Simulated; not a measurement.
# V3Te8Mo: one candidate of a structure search, part 2 of 3

The task: take a trial cell of V3Te8Mo to zero force and stress.

DFT PBE, scalar-relativistic, plane waves, PAW.

## (3) Full relaxation

input.yaml reads:

```yaml
crystal:
  lattice:
    - [3.593016, 0.0, 0.0]
    - [-1.796508, 3.1116431, 0.0]
    - [0.0, 0.0, 29.9011472]
  atoms:
    - { symbol: V, position: [0.3333333, 0.6666667, 0.250118], spin: 1.1 }
    - { symbol: V, position: [0.6666667, 0.3333333, 0.500386], spin: 1.11 }
    - { symbol: V, position: [0.3333333, 0.6666667, 0.749437], spin: -1.11 }
    - { symbol: Te, position: [0.3333333, 0.6666667, 0.940037] }
    - { symbol: Te, position: [0.3333333, 0.6666667, 0.441727] }
    - { symbol: Te, position: [0.6666667, 0.3333333, 0.690777] }
    - { symbol: Te, position: [0.6666667, 0.3333333, 0.19147] }
    - { symbol: Te, position: [0.3333333, 0.6666667, 0.060083] }
    - { symbol: Te, position: [0.3333333, 0.6666667, 0.559026] }
    - { symbol: Te, position: [0.6666667, 0.3333333, 0.808095] }
    - { symbol: Te, position: [0.6666667, 0.3333333, 0.308783] }
    - { symbol: Mo, position: [0.6666667, 0.3333333, 6.0e-05] }
basis:
  ecutwfc: 420
kpoints:
  mp_grid: { grid: [12, 12, 2] }
hamiltonian:
  xc: pbe
scf:
  occupations: { method: gaussian, width: 0.01 }
output:
  forces: true
  stress: true
  eigenvalues: true
  populations: true
  write_density: true
  write_potential: true
  elf: true
  volumetric_format: npy
magnetization:
  spin_polarized: true
relax:
  adjacent_minimum: "off"
  f_tol: 0.01
  max_steps: 80
  cell: { stress_tol: 0.05 }
```

Started as:

```console
$ dft run input.yaml --threads 4 --pin off --max-ram 8192MiB --backend cpu --events-out ev --progress --plain --runs-dir out
```

What it wrote:

```text
Warning: RAYON_NUM_THREADS=4 ignored (pool sized by the plan → 4); use --threads N
Engine: dft, aarch64-unknown-linux-gnu
Pseudopotentials: kind: paw
Pseudopotential: V, paw, valence charge 13, recommended cutoff 420 eV (normal), V.paw
Pseudopotential: Te, paw, valence charge 16, recommended cutoff 420 eV (normal), Te.paw
Pseudopotential: Mo, paw, valence charge 14, recommended cutoff 420 eV (normal), Mo.paw
Functional definition: PBE
  parameter kappa = 0.804
  parameter beta = 0.06672455060314922
  exchange = pbe_x(kappa = kappa, mu = beta*pi^2/3)
  correlation = pbe_c(beta = beta)
Crystal: 12 atoms, lattice volume = 334.300 Å³
Basis set: ecut = 420 eV, 6459 PW (Γ), exchange–correlation on 50×50×400 points (8 copies of the dense FFT grid, shifted against one another)
Bands: 111, of which v1, the nominal top of the filled ones, is band 91 counted from 1 (90 counted from 0)
Symmetry: 6 space group operations
Space group: P3m1 (ITA 156), of the structure as read, at distance tolerance 6.9e-5 Å
Magnetic group: BNS 156.49 (UNI 1279), of the structure as read, at distance tolerance 6.9e-5 Å
k-points: 38 of 288 (time reversal used)
Non-local potential: V, projectors of the file, l = 0: 3, l = 1: 2, l = 2: 3, l = 3: 1
Non-local potential: Te, projectors of the file, l = 0: 2, l = 1: 2, l = 2: 2, l = 3: 2
Non-local potential: Mo, projectors of the file, l = 0: 3, l = 1: 2, l = 2: 2, l = 3: 1
PAW form: soft (Blöchl's): semilocal exchange-correlation on the pseudo side does not see the compensation charge
PAW one-centre angular grid: V, 590 points (default); XC on 64 Gauss nodes
PAW one-centre angular grid: Te, 590 points (default); XC on 64 Gauss nodes
PAW one-centre angular grid: Mo, 590 points (default); XC on 64 Gauss nodes
Starting moments: Σ|m| = 3.32 μB on 3 of 12 sites
Initial wavefunctions: pseudopotential atomic-orbital guess
Functional: x = pbe(κ = 0.804, μ = 0.2195149727645171), c = pbe(β = 0.06672455060314922)
SCF iter   1: F=—  HF=-69537.414881 eV  |F-HF|=—  |Δ(HF+E_count)|=         —  Δρ=1.94e-2 (↑1.94e-2 ↓1.90e-2)  dr2=1.30e1  dr2_m=8.31e-2  M=0.824 μB ∫|m|=3.458 μB  β_m=0.30  ethr=3.10e-3  ⟨swp⟩=6.1  Hψ=30153  notcnv=0  defer=63
Mixer restart at iter 1: flushing history
preconditioner: auto → Resta (q_TF=auto, 2.463 Å⁻¹)  ε∞=6.9  [insulator: Δε(μ)=0.018 eV  Ē_g=6.919 eV  σ=0.010 eV  W_gap=0.68  n_scr=100 (ndim 8)  ℏωp=16.9 eV  f_vac=0.076  D(μ)=12.87/eV (n_scr^D=126)  ε∞_Penn≈6.9]
spin=Collinear: Resta preconditioning applied to the charge; magnetization (m = ρ↑ − ρ↓) channel mixes plain (no charge-response kernel on spin).
SCF iter   2: F=—  HF=-69536.499025 eV  |F-HF|=—  |Δ(HF+E_count)|=   9.16e-1  Δρ=1.06e-2 (↑1.05e-2 ↓1.06e-2)  dr2=6.45e0  dr2_m=3.16e-2  M=0.923 μB ∫|m|=3.537 μB  β_m=0.33  ethr=3.10e-3  ⟨swp⟩=2.2  Hψ=11417  notcnv=0  defer=1063
preconditioner: auto → Kerker (q_TF=auto, 2.463 Å⁻¹)  [metal: Δε(μ)=0.005 eV  Ē_g=6.774 eV  σ=0.010 eV  W_gap=0.28  n_scr=100 (ndim 8)  ℏωp=16.9 eV  f_vac=0.077  D(μ)=4.21/eV (n_scr^D=14)]
spin=Collinear: Kerker preconditioning applied to the charge; magnetization (m = ρ↑ − ρ↓) channel mixes plain (no charge-response kernel on spin).
SCF iter   3: F=—  HF=-69536.513558 eV  |F-HF|=—  |Δ(HF+E_count)|=   1.45e-2  Δρ=8.72e-3 (↑8.41e-3 ↓8.72e-3)  dr2=4.80e0  dr2_m=1.66e-2  M=0.936 μB ∫|m|=3.589 μB  β_m=0.35  ethr=3.10e-3  ⟨swp⟩=1.3  Hψ=9006  notcnv=0  defer=1057
SCF iter   4: F=—  HF=-69536.834754 eV  |F-HF|=—  |Δ(HF+E_count)|=   3.21e-1  Δρ=5.25e-3 (↑5.25e-3 ↓5.22e-3)  dr2=1.86e0  dr2_m=4.92e-3  M=0.972 μB ∫|m|=3.706 μB  β_m=0.52  ethr=2.65e-3  ⟨swp⟩=2.1  Hψ=9351  notcnv=0  defer=1068
SCF iter   5: F=—  HF=-69536.274678 eV  |F-HF|=—  |Δ(HF+E_count)|=   5.60e-1  Δρ=3.10e-3 (↑3.06e-3 ↓3.10e-3)  dr2=2.51e-1  dr2_m=2.19e-3  M=1.000 μB ∫|m|=3.952 μB  β_m=0.76  ethr=1.03e-3  ⟨swp⟩=2.6  Hψ=11669  notcnv=0  defer=1106
SCF iter   6: F=—  HF=-69536.492774 eV  |F-HF|=—  |Δ(HF+E_count)|=         —  Δρ=2.14e-3 (↑1.95e-3 ↓2.14e-3)  dr2=1.39e-1  dr2_m=1.52e-3  M=1.000 μB ∫|m|=4.100 μB  β_m=0.76  ethr=1.38e-4  ⟨swp⟩=2.2  Hψ=15479  notcnv=0  defer=1106
SCF iter   7: F=—  HF=-69536.501881 eV  |F-HF|=—  |Δ(HF+E_count)|=   9.11e-3  Δρ=1.12e-3 (↑9.78e-4 ↓1.12e-3)  dr2=7.36e-2  dr2_m=8.89e-4  M=1.000 μB ∫|m|=4.158 μB  β_m=0.73  ethr=7.68e-5  ⟨swp⟩=2.1  Hψ=10042  notcnv=0  defer=1112
SCF iter   8: F=—  HF=-69536.497902 eV  |F-HF|=—  |Δ(HF+E_count)|=   3.98e-3  Δρ=8.43e-4 (↑8.43e-4 ↓5.79e-4)  dr2=3.01e-2  dr2_m=1.39e-4  M=1.000 μB ∫|m|=4.222 μB  β_m=0.82  ethr=4.07e-5  ⟨swp⟩=2.8  Hψ=15956  notcnv=0  defer=1144
SCF iter   9: F=—  HF=-69536.496961 eV  |F-HF|=—  |Δ(HF+E_count)|=   9.41e-4  Δρ=5.04e-4 (↑5.04e-4 ↓5.01e-4)  dr2=1.30e-2  dr2_m=1.12e-4  M=1.000 μB ∫|m|=4.230 μB  β_m=0.91  ethr=1.66e-5  ⟨swp⟩=2.6  Hψ=10202  notcnv=0  defer=1143
[... 16 lines left out ...]
SCF iter  26: F=-69536.496917 eV  HF=-69536.496917 eV  |F-HF|=2.96e-8  |Δ(HF+E_count)|=   1.46e-9  Δρ=5.11e-7 (↑5.11e-7 ↓4.08e-7)  dr2=3.33e-8  dr2_m=2.12e-11  M=1.000 μB ∫|m|=4.209 μB  ethr=3.56e-11  ⟨swp⟩=14.5  Hψ=56626  notcnv=0
SCF 1 converged in 26 iterations: F = -69536.496917 eV  dr2 = 3.33e-8
relax step   1: F+E_penalty+E_count = -69536.49691680 eV  Δ(F+E_penalty+E_count) = +0.000e0 eV  max|allowed force component| = 7.522e-3 eV/Å  Δτ_max = 0.0000 Å  P = +0.004 GPa  Ω = 334.300 Å³  (26 SCF iters, dr2 threshold 1.00e-7 eV, accepted)
Initial density: handed on by an earlier stage of this run
Starting moments: Σ|m| = 3.32 μB on 3 of 12 sites; this step starts from the density that it was given
Initial wavefunctions: pseudopotential atomic-orbital guess (no wavefunctions were taken with the density)
iter 1 solved again at ethr=5.56e-8 eV; its pass at ethr=3.10e-3 eV (dr2=1.01e-4 eV) is discarded
SCF iter   1: F=—  HF=-69536.496949 eV  |F-HF|=—  |Δ(HF+E_count)|=         —  Δρ=3.93e-7 (↑3.93e-7 ↓3.57e-7)  dr2=3.63e-8  dr2_m=2.53e-11  M=1.000 μB ∫|m|=4.209 μB  β_m=0.65  ethr=5.56e-8  ⟨swp⟩=4.4  Hψ=56237  notcnv=0
preconditioner: auto → Resta (q_TF=auto, 2.463 Å⁻¹)  ε∞=7.4  [insulator: Δε(μ)=0.067 eV  Ē_g=6.649 eV  σ=0.010 eV  W_gap=1.00  n_scr=100 (ndim 8)  ℏωp=16.9 eV  f_vac=0.101  D(μ)=0.00/eV (n_scr^D=0)  ε∞_Penn≈7.4]
spin=Collinear: Resta preconditioning applied to the charge; magnetization (m = ρ↑ − ρ↓) channel mixes plain (no charge-response kernel on spin).
SCF iter   2: F=—  HF=-69536.496917 eV  |F-HF|=—  |Δ(HF+E_count)|=   3.25e-5  Δρ=3.04e-7 (↑3.04e-7 ↓2.95e-7)  dr2=7.19e-9  dr2_m=9.04e-12  M=1.000 μB ∫|m|=4.209 μB  β_m=0.56  ethr=2.00e-11  ⟨swp⟩=3.0  Hψ=16226  notcnv=0
SCF iter   3: F=—  HF=-69536.496917 eV  |F-HF|=—  |Δ(HF+E_count)|=  4.51e-10  Δρ=2.00e-7 (↑2.00e-7 ↓1.95e-7)  dr2=3.55e-9  dr2_m=1.78e-12  M=1.000 μB ∫|m|=4.209 μB  β_m=0.78  ethr=3.97e-12  ⟨swp⟩=1.2  Hψ=8493  notcnv=0
SCF iter   4: F=—  HF=-69536.496917 eV  |F-HF|=—  |Δ(HF+E_count)|=  4.37e-11  Δρ=1.45e-7 (↑1.45e-7 ↓1.43e-7)  dr2=1.28e-9  dr2_m=6.60e-13  M=1.000 μB ∫|m|=4.209 μB  β_m=0.73  ethr=1.96e-12  ⟨swp⟩=2.0  Hψ=10630  notcnv=0
SCF iter   5: F=—  HF=-69536.496917 eV  |F-HF|=—  |Δ(HF+E_count)|=  5.82e-11  Δρ=8.87e-8 (↑8.87e-8 ↓8.73e-8)  dr2=3.97e-10  dr2_m=5.64e-13  M=1.000 μB ∫|m|=4.209 μB  β_m=0.81  ethr=1.00e-12  ⟨swp⟩=2.0  Hψ=9539  notcnv=0
SCF iter   6: F=—  HF=-69536.496917 eV  |F-HF|=—  |Δ(HF+E_count)|=  2.91e-11  Δρ=6.15e-8 (↑6.15e-8 ↓6.03e-8)  dr2=1.46e-10  dr2_m=2.99e-13  M=1.000 μB ∫|m|=4.209 μB  β_m=0.73  ethr=1.00e-12  ⟨swp⟩=1.9  Hψ=8692  notcnv=0
SCF iter   7: F=—  HF=-69536.496917 eV  |F-HF|=—  |Δ(HF+E_count)|=    0.00e0  Δρ=1.60e-8 (↑1.59e-8 ↓1.60e-8)  dr2=1.08e-11  dr2_m=2.49e-14  M=1.000 μB ∫|m|=4.209 μB  β_m=0.81  ethr=1.00e-12  ⟨swp⟩=1.0  Hψ=8436  notcnv=0
SCF iter   8: F=-69536.496917 eV  HF=-69536.496917 eV  |F-HF|=1.02e-10  |Δ(HF+E_count)|=  1.46e-11  Δρ=5.57e-8 (↑5.49e-8 ↓5.57e-8)  dr2=9.20e-11  dr2_m=1.72e-13  M=1.000 μB ∫|m|=4.209 μB  ethr=1.00e-12  ⟨swp⟩=4.0  Hψ=29963  notcnv=0
SCF 2 converged in 8 iterations: F = -69536.496917 eV  dr2 = 9.20e-11
relax step   2: F+E_penalty+E_count = -69536.49691682 eV  Δ(F+E_penalty+E_count) = -2.568e-8 eV  max|allowed force component| = 7.511e-3 eV/Å  Δτ_max = 0.0000 Å  P = +0.004 GPa  Ω = 334.300 Å³  stress off target by 3.47e-2 GPa  SCF on the basis re-selected at this cell (its energy is not comparable with the rows above)  (8 SCF iters)
basis re-selected at this cell: Δ(F+E_penalty+E_count) = -2.568e-8 eV, ΔP = -0.000 GPa vs the last step (what re-selecting the basis moved, of the pressure what is left beyond the Pulay correction that the steps carried, after the strain that the cell walked since its last selection, with what the two solves' SCF thresholds leave and, on support functions, any second-order correction that the steps lacked; it is no measure of the basis error at this ecutwfc). This SCF's stress stands 3.47e-2 GPa from its target on what of the cell is left free (relax.cell.stress_tol is 5.00e-2 GPa) and its largest allowed force component is 7.51e-3 eV/Å (relax.f_tol is 1.00e-2 eV/Å): within both
SCF converged after 8 iterations
Magnetization: 1.0000 μB (91.0000 up, 90.0000 down)
Absolute magnetization: 4.2200 μB (∫|ρ↑−ρ↓|, with the PAW one-centre terms)
Spin contamination: 1.1433 ħ² per cell (⟨S²⟩ above its minimum at these occupations)
Per-site moments (μB) at R_I (Å): [(1.00756510806552, 1.1204912803408642), (1.0085929733767087, 1.1204275801045283), (-1.0096226828820922, 1.120570912762836), (-0.00015262064397191988, 1.1315143218128798), (-0.06251784319983657, 1.1205788764404863), (0.062454516374230176, 1.1205868401973027), (-0.0616127282505177, 1.1204912803408642), (0.00029875955399844435, 1.1315143218128796), (-0.061870552219952815, 1.1204275801045283), (0.062176374653342956, 1.120570912762836), (-0.062493310470771626, 1.1206266601688224), (8.593414570629372e-5, 1.1315143218128796)]
Free energy (F): -69536.496917 eV
Harris-Foulkes:  -69536.496917 eV  (|F-HF|=1.02e-10)
Internal energy: -69536.496917 eV  (E = F + TS)
E sigma→0 (E₀):  -69536.496917 eV
Fermi energy:    9.647082 eV
--- Per-component energies (eV) ---
  E_band       = -2862.955963
  E_kinetic    = 2892.696783
  E_local      = -18379.720701  (includes V_loc(G=0)·N_el)
  E_nonlocal   = -2469.103239
  E_hartree    = 10216.776438
  E_xc         = -1567.603764
  E_vxc        = -1556.125672  (∫ρ·V_xc dr)
  E_paw        = -43843.194433  (= ΣΔE_a)
  E_vpaw       = -3784.255792  (= ΣTr[D̂ρ^β])
  E_aug_tail   = -0.000773  (compensation charges beyond the density's cutoff)
  E_ewald      = -16386.347228
  E_smearing   = -0.000000  (= −TS)
  E_closure    = 0.000000  (closes the sum)
  Σ components = -69536.496917   (vs F -69536.496917, Δ=0.00e0)
--- Forces (eV/Å), atoms counted from 1 ---
  atom   1  V      0.00000000    -0.00000000    -0.00381992
  atom   2  V     -0.00000000     0.00000000     0.00307618
  atom   3  V      0.00000000    -0.00000000    -0.00101591
  atom   4  Te     0.00000000    -0.00000000     0.00020212
  atom   5  Te     0.00000000    -0.00000000    -0.00751111
  atom   6  Te    -0.00000000     0.00000000    -0.00443521
  atom   7  Te    -0.00000000     0.00000000    -0.00220636
  atom   8  Te     0.00000000    -0.00000000    -0.00081770
  atom   9  Te     0.00000000    -0.00000000     0.00539139
  atom  10  Te    -0.00000000     0.00000000     0.00385757
  atom  11  Te    -0.00000000     0.00000000     0.00718399
  atom  12  Mo    -0.00000000     0.00000000     0.00009503
  max |Σ_I F_I| component: 7.34e-8 eV/Å
--- Stress (GPa, compression-positive) ---
       -0.011686       0.000000      -0.000000
        0.000000      -0.011686       0.000000
       -0.000000       0.000000       0.034654
  P = ⅓ Tr σ = 0.0038 GPa (0.038 kbar)
--- Band table (eV; the first three rows and the last of 76) ---
  k-point 0 ↑: bands = ["-55.0543", "-55.0523", "-54.0397", "-51.0826", "-28.9524", "-28.9524", "-28.9505", "-28.9505", "-28.8064", "-28.8047", "-27.9098", "-27.9098", "-27.8870", "-26.8670", "-26.8670", "-26.8564", "-26.8564", "-26.8080", "-26.8080", "-26.8025", "-26.8025", "-26.8004", "-26.8004", "-26.7920", "-26.7920", "-26.7864", "-26.7864", "-26.7854", "-26.7854", "-26.7812", "-26.7812", "-26.7800", "-26.7800", "-26.7790", "-26.7698", "-26.7475", "-26.7475", "-26.7405", "-26.7405", "-26.7399", "-26.7298", "-26.7298", "-26.7291", "-26.7291", "-26.7276", "-26.7261", "-26.7261", "-26.7250", "-26.7250", "-26.7222", "-26.7214", "-26.7096", "-26.7087", "-25.2049", "-25.1083", "-25.1083", "-2.8549", "-2.8053", "-2.7988", "-2.7418", "-1.9582", "-1.8651", "-1.8407", "-1.7616", "4.5285", "4.7901", "4.9112", "5.2983", "7.3521", "7.9340", "7.9340", "8.0595", "8.1153", "8.2626", "8.2626", "8.2651", "8.2651", "8.7041", "8.7041", "8.9068", "8.9068", "9.0366", "9.0518", "9.0518", "9.0567", "9.0567", "9.1788", "9.4734", "9.4734", "9.4947", "9.5501", "10.4718", "12.3814", "12.3814", "12.4084", "12.4084", "12.4178", "12.4178", "12.4526", "12.4526", "12.4950", "12.4950", "12.5615", "12.5615", "12.7024", "12.7024", "12.8391", "12.8391", "14.6525", "15.2935", "15.3964"]
[... 3 lines left out ...]
--- Relaxed structure (1 steps of the walk, 1 accepted, 1 SCFs on fresh bases) ---
  F+E_penalty+E_count = -69536.49691682 eV   max|allowed force component| = 7.511e-3 eV/Å   (the final SCF, on the basis selected at the relaxed cell)
  cell:  # Å, volume = 334.3003 Å³
    - [3.5930159814070417, 0.0, 0.0]
    - [-1.7965079907035209, 3.1116431161019746, 0.0]
    - [0.0, 0.0, 29.9011472]
  atoms:
    - { symbol: V, position: [0.33333333333333337, 0.6666666666666667, 0.25011799999999995] }
    - { symbol: V, position: [0.6666666666666666, 0.33333333333333337, 0.500386] }
    - { symbol: V, position: [0.33333333333333337, 0.6666666666666667, 0.7494369999999999] }
    - { symbol: Te, position: [0.33333333333333337, 0.6666666666666667, 0.940037] }
    - { symbol: Te, position: [0.33333333333333337, 0.6666666666666667, 0.441727] }
    - { symbol: Te, position: [0.6666666666666666, 0.33333333333333337, 0.6907769999999999] }
    - { symbol: Te, position: [0.6666666666666666, 0.33333333333333337, 0.19146999999999997] }
    - { symbol: Te, position: [0.33333333333333337, 0.6666666666666667, 0.06008299999999999] }
    - { symbol: Te, position: [0.33333333333333337, 0.6666666666666667, 0.559026] }
    - { symbol: Te, position: [0.6666666666666666, 0.33333333333333337, 0.8080949999999999] }
    - { symbol: Te, position: [0.6666666666666666, 0.33333333333333337, 0.308783] }
    - { symbol: Mo, position: [0.6666666666666666, 0.33333333333333337, 6.0e-5] }
--- Löwdin populations: 12 sites ---
  site symbol       q [e]    m [muB]
     0      V     12.5221     1.2383
     1      V     12.5223     1.2396
     2      V     12.5222    -1.2406
     3     Te     15.8928    -0.0002
     4     Te     16.1212    -0.1357
     5     Te     16.1210     0.1357
     6     Te     16.1226    -0.1341
     7     Te     15.8926     0.0004
     8     Te     16.1212    -0.1346
     9     Te     16.1224     0.1353
    10     Te     16.1213    -0.1356
    11     Mo     14.0223     0.0001
  spilling = 0.004950 (of n_electrons = 181.000000)
```

It took 6 min on 4 threads of Arm Neoverse V2, shared host; peak memory 2.4 GiB.

Relaxation path:

| step | E - E(step 1) (eV/cell) | largest force component (eV/Å) | pressure (GPa) | volume (Å³) |
| --- | --- | --- | --- | --- |
| 1 | 0.0000 | 0.0075 | 0.00 | 334.30 |
| 2 | 0.0000 | 0.0075 | 0.00 | 334.30 |

Step 1 is the start. Step 2 repeats the geometry before it on a plane-wave basis chosen anew for that cell, so its energy need not be comparable with the rows above.

|  | before | after | change |
| --- | --- | --- | --- |
| a (Å) | 3.593 | 3.593 | 0.0 % |
| b (Å) | 3.593 | 3.593 | 0.0 % |
| c (Å) | 29.901 | 29.901 | 0.0 % |
| volume (Å³/atom) | 27.86 | 27.86 | 0.0 % |
| shortest distance (Å) | 2.716 | 2.716 | 0.0 % |
| space group (0.01 Å) | P3m1 | P3m1 | same |

Forces and stress were held to the start's 6 operations: a distortion of lower symmetry was not tested.

By site:

```
atom  moment in the atom's sphere (μB)  Löwdin electrons
  V1                              1.01             12.52
  V2                              1.01             12.52
  V3                             -1.01             12.52
 Te4                              0.00             15.89
 Te5                             -0.06             16.12
 Te6                              0.06             16.12
 Te7                             -0.06             16.12
 Te8                              0.00             15.89
 Te9                             -0.06             16.12
Te10                              0.06             16.12
Te11                             -0.06             16.12
Mo12                              0.00             14.02
```

The Löwdin counts miss 0.90 of the 181 electrons, which the atomic orbitals do not span, so they are no charges.

Density in a lattice plane of the grid's cell (edges 3.59 and 29.90 Å, at 0.333 of the third edge), which holds V and Te and Mo.

Ten even steps from '0' (0.02 e/Å³) to '9' (16.78 e/Å³):
```
000000
000000
000000
000181
000000
000171
000000
000000
000000
000292
000000
000000
000000
000181
000000
000181
000000
000000
000000
000232
```
Columns run along the first of these edges and rows up along the second, over one cell in 6 and 20 even steps from the bottom left corner. Atoms in the plane (fractional): V at (0.67, 0.50), Te at (0.67, 0.69), Te at (0.67, 0.19), Te at (0.67, 0.81), Te at (0.67, 0.31), Mo at (0.67, 0.00).

ELF in the same plane.

Ten even steps from ' ' (0.01) to '@' (0.79):
```
##**##==::==
++%%++      
==  ++@@@@@@
##--##--  --
..  ..--::--
##--##--  --
++  ++@@@@@@
++%%++      
##**##==..==
..--..%%%%%%
##**##==..==
++%%++      
++  ++@@@@@@
##--##--  --
..  ..--::--
##--##--  --
++  ++@@@@@@
++%%++      
##**##==::==
::--::@@--@@
```
Columns run along the first of these edges and rows up along the second, over one cell in 6 and 20 even steps from the bottom left corner. Atoms in the plane (fractional): V at (0.67, 0.50), Te at (0.67, 0.69), Te at (0.67, 0.19), Te at (0.67, 0.81), Te at (0.67, 0.31), Mo at (0.67, 0.00).

Both are smooth fields of the valence electrons: close to the nuclei they are not physical.

Spin density (up less down) in a lattice plane of the grid's cell (edges 3.59 and 29.90 Å, at 0.333 of the third edge), which holds V and Te and Mo.

Ten even steps from '0' (-0.07 e/Å³) to '9' (1.33 e/Å³):
```
000000
000000
000000
000000
000000
000000
000000
000000
000000
000393
000000
000000
000000
000000
000000
000000
000000
000000
000000
000000
```
Columns run along the first of these edges and rows up along the second, over one cell in 6 and 20 even steps from the bottom left corner. Atoms in the plane (fractional): V at (0.67, 0.50), Te at (0.67, 0.69), Te at (0.67, 0.19), Te at (0.67, 0.81), Te at (0.67, 0.31), Mo at (0.67, 0.00).

Outside the cores ELF peaks at 0.84 beside Te, off the lines to its neighbours, 1.4 Å from Te; 0.69 on the Te–V line, 1.3 Å from Te; 0.65 on the Te–Mo line, 1.2 Å from Te.

(Continued in part 3 of 3.)
